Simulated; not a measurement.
# Rb2Pd: the cost of one run

Method: DFT PBE, scalar-relativistic, plane waves, PAW.

## 1. The structure to begin with

Symmetry: Fm-3m, No. 225, cubic system. The conventional cell has a = 8.246 Å, b = 8.246 Å, c = 8.246 Å, α = 90.00°, β = 90.00°, γ = 90.00°. Rb (site symmetry -43m) has 4 Pd at 3.57 Å as nearest neighbours. Around Pd (site symmetry m-3m) lie 8 Rb at 3.57 Å.

As a file:

```
Rb Pd
1.0
     0.00000    4.12322    4.12322
     4.12322    0.00000    4.12322
     4.12322    4.12322    0.00000
Rb Pd
2 1
Cartesian
  2.0616 2.0616 2.0616
  6.1848 6.1848 6.1848
  0.0000 0.0000 0.0000
```

The structure comes from the Materials Project (structure only).

## 2. Functional and cell changed: LDA

The change: strain xx, yy, zz, yz, xz, xy = -3.3, -3.3, -3.3, +0.0, +0.0, +0.0 %.

input.yaml reads:

```yaml
crystal:
  lattice:
    - [0.0, 3.9891309506, 3.9891309506]
    - [3.9891309506, 0.0, 3.9891309506]
    - [3.9891309506, 3.9891309506, 0.0]
  atoms:
    - { symbol: Rb, position: [0.25, 0.25, 0.25] }
    - { symbol: Rb, position: [0.75, 0.75, 0.75] }
    - { symbol: Pd, position: [0.0, 0.0, 0.0] }
basis:
  ecutwfc: 420
kpoints:
  mp_grid: { grid: [8, 8, 8] }
hamiltonian:
  xc: lda
scf:
  occupations: { method: gaussian, width: 0.05 }
output:
  forces: true
  stress: true
  eigenvalues: true
```

Run with:

```
$ dft run input.yaml --threads 1 --pin off --max-ram 1331MiB --backend cpu --events-out ev --progress --plain --runs-dir out
```

What time and memory should one allow on 1 thread of an x86-64 CPU, shared host?

About 2 s, with a peak of 0.39 GiB.
